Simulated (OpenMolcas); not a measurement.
# C2H5BO (SMILES B1CCO1): a chain of runs

Wanted: a single-point energy (HF/ANO-RCC-MB), then the energy (CASSCF(2,2)/ANO-RCC-VDZP), then the energy along one coordinate (CASPT2(2,2)/ANO-RCC-VDZP), then the energy along one coordinate (SC-NEVPT2(2,2)/ANO-RCC-VDZP), then an energy scan (MC-PDFT[tPBE](2,2)/ANO-RCC-VDZP) of C2H5BO. 

The calculation is run with OpenMolcas 26.06.

### 1 The system as given

The species is C2H5BO (9 atoms), meant as a singlet with charge 0. As SMILES, `B1CCO1`. The coordinates come from a PBE0-D4/def2-TZVP relaxation.

Bond lengths: B1–C2 1.580 Å, C2–C3 1.533 Å, B1–O4 1.364 Å, C3–O4 1.455 Å, B1–H5 1.195 Å, C2–H6 1.091 Å, C2–H7 1.091 Å, C3–H8 1.092 Å, C3–H9 1.092 Å. Some angles: B1–C2–C3 80.2°, C2–B1–O4 95.4°, C2–C3–O4 93.7°, B1–O4–C3 90.7°, B1–C2–H6 117.4°, B1–C2–H7 117.4°, C3–C2–H6 115.4°, C3–C2–H7 115.4°, C2–B1–H5 139.9°, O4–B1–H5 124.7°.

### 2 The energy at HF/ANO-RCC-MB (DKH2) (run 1)

The input, coord.xyz:

```xyz
9

B     -0.402600     0.301700    -1.082000
C      0.506000     0.617000     0.171000
C     -0.098600    -0.719600     0.617700
O     -0.884800    -0.878500    -0.596200
H     -0.697000     0.772800    -2.139500
H      0.236300     1.479000     0.782200
H      1.586200     0.614100     0.021000
H     -0.757600    -0.681300     1.487200
H      0.600600    -1.551500     0.721500
```

The input, step1.inp:

```
&GATEWAY
COORD=coord.xyz
BASIS=ANO-RCC-MB
GROUP=NoSym
&SEWARD
&SCF
PRORBITALS=0
&LOCALISATION
OCCUPIED
FREEZE
PIPEK-MEZEY
&LOCALISATION
FILEORB=$Project.LocOrb
VIRTUAL
PIPEK-MEZEY
```

On the command line:

```console
$ export MOLCAS_MEM=1860
$ pymolcas step1.inp > step1.log
```

The log of the run (excerpt; [...] marks lines left out):

```text
--- Start Module: gateway ---
[...]
--- Stop Module: gateway /rc=_RC_ALL_IS_WELL_ ---
[...]
      Basis functions           25
[...]
       Convergence after  10 Iterations
[...]
::    Total SCF energy                               -178.0893670727
[...]
      Total spin, S                                     0.0000000000
[...]
      Total electronic charge=   30.000000
      Total            charge=   -0.000000
[...]
      Dipole Moment (debye):
      Origin of the operator (angstrom)=   -0.2270   -0.2020   -0.1981
                   X=  1.2696E+00               Y=  7.5511E-01               Z=  1.3940E+00           Total=  2.0311E+00
      Quadrupole Moment (debye*angstrom):
[...]
--- Start Module: localisation ---
[...]
--- Stop Module: localisation /rc=_RC_ALL_IS_WELL_ ---
--- Start Module: localisation ---
[...]
--- Stop Module: localisation /rc=_RC_ALL_IS_WELL_ ---
[...]
```

It took 3.9 s on 1 thread of Intel Xeon Platinum 8375C at 2.90GHz (Ice Lake), shared host; peak memory 0.38 GiB.

### 3 The energy at CASSCF(2,2)/ANO-RCC-VDZP (DKH2, RICD fitting) (run 2)

coord.xyz is that of step 2.

The input, step2.inp:

```
&GATEWAY
 Coord
 coord.xyz
 Basis
 ANO-RCC-MB
 Group
 NoSym

&SEWARD

&RASSCF
 FileOrb
 $CurrDir/step1.LocOrb
 Alter
 2
 1 11 15
 1 16 25
 Spin
 1
 Nactel
 2 0 0
 Inactive
 14
 Ras2
 2
 OrbListing
 Nothing
>>> COPY $Project.RunFile RUNFIL1
>>> COPY $Project.RasOrb INPORB

&GATEWAY
 Coord
 coord.xyz
 Basis
 ANO-RCC-VDZP
 Group
 NoSym
 RICD

&SEWARD
>>> COPY $Project.RunFile RUNFIL2

&EXPBAS

&RASSCF
 FileOrb
 $Project.ExpOrb
 Spin
 1
 Nactel
 2 0 0
 Inactive
 14
 Ras2
 2
 OrbListing
 Nothing
```

On the command line:

```console
$ export MOLCAS_MEM=1860
$ pymolcas step2.inp > step2.log
```

The log of the run (excerpt; [...] marks lines left out):

```text
--- Start Module: gateway ---
[...]
      Basis functions           25
[...]
      Number of active orbitals                  2
[...]
      Spin quantum number                      0.0
[...]
      Active orbitals                            2
[...]
      Number of CSFs                             3
[...]
      Number of root(s) required                 1
[...]
      Convergence after  7 iterations
[...]
      printout of CI-coefficients larger than  0.05 for root  1
      energy=    -178.101277
      conf/sym  11     Coeff  Weight
             1  20   0.99613 0.99227
             3  02  -0.08791 0.00773
      Natural orbitals and occupation numbers for root  1
      sym 1:   1.984545   0.015455
      ************************************************************************************************************************
      *                                                    Final results                                                     *
[...]
::    RASSCF root number  1 Total energy:   -178.10127664
[...]
      Basis functions           81
[...]
      Convergence after 13 iterations
[...]
::    RASSCF root number  1 Total energy:   -178.36419056
[...]
      Total electronic charge=   30.000000
      Total            charge=   -0.000000
[...]
```

Run time: 9.3 s. Hardware: 1 thread of Intel Xeon Platinum 8375C at 2.90GHz (Ice Lake), shared host; peak memory 0.38 GiB.

### 4 The energy along one coordinate at CASPT2(2,2)/ANO-RCC-VDZP (DKH2, RICD fitting, ipea shift 0.25 Eh, pt2 variant SS) (run 3)

The input, step3.input:

```
>>> COPY $CurrDir/step2.RasOrb $Project.RasOrb
>>> ForEach K in (1, 2, 3, 4, 5, 6, 7, 8, 9)

&GATEWAY
  Coord=$CurrDir/point$K.xyz
  Basis=ANO-RCC-VDZP
  Group=NoSym
  RICD

&SEWARD

&RASSCF
  FileOrb=$Project.RasOrb
  Spin=1
  Nactel=2 0 0
  Inactive=14
  Ras2=2
  OrbListing=Nothing

&CASPT2
  Imaginary=0.2
  Frozen=4
>>> EndDo
```

On the command line:

```console
$ export MOLCAS_MEM=1860
$ pymolcas step3.input > step3.log
```

The log of the run:

```text
--- Start Module: gateway ---

                                              &GATEWAY

                       available to each process: 1.9 GB of memory, 1 thread

++    Symmetry information:
      ---------------------

                    Character Table for C1

                             E
                    a        1  x, y, xy, Rz, z, xz, Ry, yz, Rx, I
--

++    Basis set information:
      ----------------------

      Basis set label: B.ANO-RCC...3S2P1D.

      Electronic valence basis set:
      ------------------
      Associated Effective Charge   5.000000 au
      Associated Actual Charge      5.000000 au
      Nuclear Model: Point charge

      Shell  nPrim  nBasis  Cartesian Spherical Contaminant
         s      14       3        X
         p       9       2        X
         d       5       1                 X

      Basis set label: C.ANO-RCC...3S2P1D.

      Electronic valence basis set:
      ------------------
      Associated Effective Charge   6.000000 au
      Associated Actual Charge      6.000000 au
      Nuclear Model: Point charge

      Shell  nPrim  nBasis  Cartesian Spherical Contaminant
         s      14       3        X
         p       9       2        X
         d       4       1                 X

      Basis set label: O.ANO-RCC...3S2P1D.

      Electronic valence basis set:
      ------------------
      Associated Effective Charge   8.000000 au
      Associated Actual Charge      8.000000 au
      Nuclear Model: Point charge

      Shell  nPrim  nBasis  Cartesian Spherical Contaminant
         s      14       3        X
         p       9       2        X
         d       4       1                 X

      Basis set label: H.ANO-RCC...2S1P.

      Electronic valence basis set:
      ------------------
      Associated Effective Charge   1.000000 au
      Associated Actual Charge      1.000000 au
      Nuclear Model: Point charge

      Shell  nPrim  nBasis  Cartesian Spherical Contaminant
         s       8       2        X
         p       4       1        X
--

++    Molecular structure info:
      -------------------------

                    ************************************************
                    **** Cartesian Coordinates / bohr, angstrom ****
                    ************************************************

     Center  Label                x              y              z                     x              y              z
        1      B1              -0.816475       0.659216      -2.244658             -0.432060       0.348842      -1.187822
        2      C2               0.900530       1.255046       0.123169              0.476540       0.664142       0.065178
        3      C3              -0.241998      -1.270761       0.967309             -0.128060      -0.672458       0.511878
[... 5 lines of this table left out ...]
        9      H9               1.079298      -2.842825       1.163463              0.571140      -1.504358       0.615678

                    ***************************************
                    *    InterNuclear Distances / bohr    *
                    ***************************************

               1 B1            2 C2            3 C3            4 O4            5 H5            6 H6
    1 B1       0.000000
    2 C2       2.984916        0.000000
    3 C3       3.790986        2.897870        0.000000
    4 O4       2.578206        4.122653        2.749479        0.000000
[... 4 lines of this table left out ...]
    9 H9       5.241520        4.231633        2.062931        3.961975        7.167179        5.769185

               7 H7            8 H8            9 H9
    7 H7       0.000000
    8 H8       5.769456        0.000000
    9 H9       4.687104        3.374234        0.000000

                    *******************************************
                    *    InterNuclear Distances / angstrom    *
                    *******************************************

               1 B1            2 C2            3 C3            4 O4            5 H5            6 H6
    1 B1       0.000000
    2 C2       1.579550        0.000000
    3 C3       2.006103        1.533487        0.000000
    4 O4       1.364328        2.181614        1.454961        0.000000
[... 4 lines of this table left out ...]
    9 H9       2.773693        2.239284        1.091656        2.096587        3.792708        3.052921

               7 H7            8 H8            9 H9
    7 H7       0.000000
    8 H8       3.053064        0.000000
    9 H9       2.480309        1.785568        0.000000

                    **************************************
                    *    Valence Bond Angles / degree    *
[... 172 lines left out ...]
      Convergence after 10 iterations
[... 12 lines left out ...]
      conf/sym  11     Coeff  Weight
[... 14 lines left out ...]
      RASSCF energy for state  1                   -178.35423310
[... 42 lines left out ...]
      Dipole Moment (debye):
[... 104 lines left out ...]
      Imaginary shift                            0.20
[... 50 lines left out ...]
      Total energy:            -178.9014154497
[... 311 lines left out ...]
                                         RASSCF iterations: Energy and convergence statistics
[... 21 lines left out ...]
      energy=    -178.364198
[... 11 lines left out ...]
++    Final optimization conditions:
[... 17 lines left out ...]
      Von Neumann Entropy (Root   1) =  0.06761
[... 89 lines left out ...]
 ###    WARNING: User changed nr of frozen orbitals.                         ###
[... 88 lines left out ...]
      Reference energy:        -178.3641977270
[... 246 lines left out ...]
      Nuclear repulsion energy =  111.32639956
[... 89 lines left out ...]
      printout of CI-coefficients larger than  0.05 for root  1
[... 9 lines left out ...]
      *                                                    Final results                                                     *
[... 19 lines left out ...]
::    RASSCF root number  1 Total energy:   -178.36063820
[... 78 lines left out ...]
      Spin density orbitals for root   1 are written to the SPDORB.1 file
[... 98 lines left out ...]
  FINAL CASPT2 RESULT:
[... 25 lines left out ...]
::    CASPT2 Root  1     Total energy:   -178.90575523
[... 309 lines left out ...]
      Note: transformation to natural orbitals
[... 8 lines left out ...]
      Natural orbitals and occupation numbers for root  1
[... 20 lines left out ...]
      Final state energy(ies):
[... 80 lines left out ...]
      Natural orbitals for root   1 are written to the RASORB.1 file
[... 72 lines left out ...]
 Compute H0 matrices for state    1
[... 33 lines left out ...]
      Reference weight:           0.84948
[... 317 lines left out ...]
      Convergence after 10 iterations
[... 12 lines left out ...]
      conf/sym  11     Coeff  Weight
[... 14 lines left out ...]
      RASSCF energy for state  1                   -178.31187463
[... 42 lines left out ...]
      Dipole Moment (debye):
[... 102 lines left out ...]
      Imaginary shift                            0.20
[... 49 lines left out ...]
      Total energy:            -178.8539433300
[... 310 lines left out ...]
                                         RASSCF iterations: Energy and convergence statistics
[... 21 lines left out ...]
      energy=    -178.275129
[... 11 lines left out ...]
++    Final optimization conditions:
[... 17 lines left out ...]
      Von Neumann Entropy (Root   1) =  0.34312
[... 89 lines left out ...]
 ###    WARNING: User changed nr of frozen orbitals.                         ###
[... 87 lines left out ...]
      Reference energy:        -178.2751288547
[... 244 lines left out ...]
      Nuclear repulsion energy =  109.21718762
[... 89 lines left out ...]
      printout of CI-coefficients larger than  0.05 for root  1
[... 9 lines left out ...]
      *                                                    Final results                                                     *
[... 19 lines left out ...]
::    RASSCF root number  1 Total energy:   -178.24229763
[... 78 lines left out ...]
      Spin density orbitals for root   1 are written to the SPDORB.1 file
[... 96 lines left out ...]
  FINAL CASPT2 RESULT:
[... 25 lines left out ...]
::    CASPT2 Root  1     Total energy:   -178.78109390
[... 307 lines left out ...]
      Note: transformation to natural orbitals
[... 8 lines left out ...]
      Natural orbitals and occupation numbers for root  1
[... 20 lines left out ...]
      Final state energy(ies):
[... 80 lines left out ...]
      Natural orbitals for root   1 are written to the RASORB.1 file
[... 72 lines left out ...]
 Compute H0 matrices for state    1
[... 32 lines left out ...]
      Reference weight:           0.84923
[... 318 lines left out ...]
      Convergence after  9 iterations
[... 12 lines left out ...]
      conf/sym  11     Coeff  Weight
[... 14 lines left out ...]
      RASSCF energy for state  1                   -178.20688659
[... 42 lines left out ...]
      Dipole Moment (debye):
[... 11 lines left out ...]
      LoProp population analysis for root number:  1
      -----------------------------------------------

++    LoProp analysis:
      ----------------

++    Static properties:
      ------------------

      LoProp Charges per center

                   B1       C2       C3       O4       H5       H6       H7       H8       H9
      Nuclear      5.0000   6.0000   6.0000   8.0000   1.0000   1.0000   1.0000   1.0000   1.0000
      Electronic  -4.7106  -6.3295  -5.9184  -8.4537  -1.0077  -0.8878  -0.8878  -0.9023  -0.9023

      Total        0.2894  -0.3295   0.0816  -0.4537  -0.0077   0.1122   0.1122   0.0977   0.0977
--

      Natural Bond Order analysis for root number:  1

++    Natural Bond Order analysis
      ---------------------------
      Based on LoProp computed density
      -------------------------------------------------------------------------------------
      Atom A       Atom B       Bond Order
      -------------------------------------------------------------------------------------
      NBO located      0.995 non-bonded electrons on atom B1
      NBO located      0.999 non-bonded electrons on atom C2
      NBO located      0.998 non-bonded electrons on atom C3
      NBO located      0.999 non-bonded electrons on atom O4
      The remaining   13.588 electrons are to be considered as diffuse
--

--

      Average orbitals are written to the RASORB file
      Natural orbitals for root   1 are written to the RASORB.1 file
      Spin density orbitals for root   1 are written to the SPDORB.1 file

--- Stop Module: rasscf /rc=_RC_ALL_IS_WELL_ ---
--- Module rasscf spent 2 seconds ---

--- Start Module: caspt2 ---

                                              &CASPT2

                       available to each process: 1.9 GB of memory, 1 thread

 ###############################################################################
 ###    WARNING: User changed nr of frozen orbitals.                         ###
 ###############################################################################

++    Wave function specifications:
      -----------------------------

      Number of closed shell electrons          20
      Number of electrons in active shells       2
      Max number of holes in RAS1 space          0
      Max number of electrons in RAS3 space      0
      Number of inactive orbitals               10
      Number of active orbitals                  2
      Number of secondary orbitals              65
      Spin quantum number                      0.0
      State symmetry                             1
      Number of CSFs                             3
      Number of CASSCF root(s) available         1
      CASPT2 state passed to geometry opt.       1
      A file JOBMIX will be created
      This is a CASSCF or RASSCF reference function
--

++    Orbital specifications:
      -----------------------

      Symmetry species                           1
                                                 a
      Frozen orbitals                            4
      Inactive orbitals                         10
      Active orbitals                            2
      Secondary orbitals                        65
      Deleted orbitals                           0
      Number of basis functions                 81
--

++    CASPT2 specifications:
      ----------------------

      Type of calculation                        SS-CASPT2
      Fock operator                              state-specific
      IPEA shift                                 0.25
      Real shift                                 0.00
      Imaginary shift                            0.20
      The input orbitals will be transformed to quasi-canonical
--

--------------------------------------------------------------------------------
 Estimated memory requirements:
  POLY3 :                   250070
  RHS:                      509666
  SIGMA :                   485950
  PRPCTL:                        0
 Available workspace:    232485612

++ CASPT2 computation for group   1

********************************************************************************
 Multi-State initialization phase begins for group   1
--------------------------------------------------------------------------------
********************************************************************************
 Compute H0 matrices for state    1
--------------------------------------------------------------------------------
--------------------------------------------------------------------------------
 H0 matrices have been computed.

********************************************************************************
  CASPT2 EQUATION SOLUTION
--------------------------------------------------------------------------------

  Total nr of CASPT2 parameters:
   Before reduction:      323600
   After  reduction:      314025

 Variance of |WF0>:       1.8995068861

 The contributions to the second order correlation energy in atomic units.
-----------------------------------------------------------------------------------------------------------------------------
  IT.      VJTU        VJTI        ATVX        AIVX        VJAI        BVAT        BJAT        BJAI        TOTAL       RNORM
-----------------------------------------------------------------------------------------------------------------------------
   1     0.000000   -0.000049   -0.000000   -0.002634   -0.010708   -0.000274   -0.022330   -0.496203   -0.532197    0.000996
   2     0.000000   -0.000050   -0.000000   -0.002661   -0.010717   -0.000274   -0.022343   -0.496218   -0.532263    0.000129
   3     0.000000   -0.000050   -0.000000   -0.002662   -0.010716   -0.000274   -0.022341   -0.496215   -0.532258    0.000013
   4     0.000000   -0.000050   -0.000000   -0.002662   -0.010716   -0.000274   -0.022341   -0.496215   -0.532257    0.000001
-----------------------------------------------------------------------------------------------------------------------------

  FINAL CASPT2 RESULT:

      Reference energy:        -178.2068865907
      E2 (Non-variational):      -0.5322573584
      Shift correction:          -0.0027282181
      E2 (Variational):          -0.5349855766
      Total energy:            -178.7418721673
      Residual norm:              0.0000001555
      Reference weight:           0.85016

      Contributions to the CASPT2 correlation energy
      Active & Virtual Only:         -0.0002744336
      One Inactive Excited:          -0.0250021577
      Two Inactive Excited:          -0.5069807670

++ Denominators, etc.
--------------------------------------------------------------------------------------------------------------
 Report on small energy denominators, large coefficients, and large energy contributions.
CASE  SYMM ACTIVE-MIX  NON-ACTIVE INDICES          DENOMINATOR     RHS VALUE       COEFFICIENT     CONTRIBUTION
ATVX     1  Mu1.0001  Se1.017                       0.28977732      0.00000008     -0.00036765     -0.00000000
--

   (Skipping property calculation,
    use PROP keyword to activate)
--

  Total CASPT2 energies:
::    CASPT2 Root  1     Total energy:   -178.74187217

  A NEW JOBIPH FILE NAMED 'JOBMIX' IS PREPARED.
********************************************************************************
--- Stop Module: caspt2 /rc=_RC_ALL_IS_WELL_ ---

>>> END FOREACH

.##################.
.# Happy landing! #.
.##################.

    Timing: Wall=54.93 User=50.04 System=4.55
```

Run time: 56 s. Hardware: 1 thread of Intel Xeon Platinum 8375C at 2.90GHz (Ice Lake), shared host; peak memory 0.085 GiB.

The scan, from its lowest point:

| H5–B1 (Å) | energy (kJ/mol) |
| --- | --- |
| 1.075 | 23.4 |
| 1.195 | 0.0 |
| 1.314 | 12.0 |
| 1.493 | 62.0 |
| 1.732 | 148.0 |
| 2.031 | 248.9 |
| 2.389 | 339.3 |
| 2.867 | 407.9 |
| 3.584 | 442.2 |

(Part 1 of 3 ends here.)
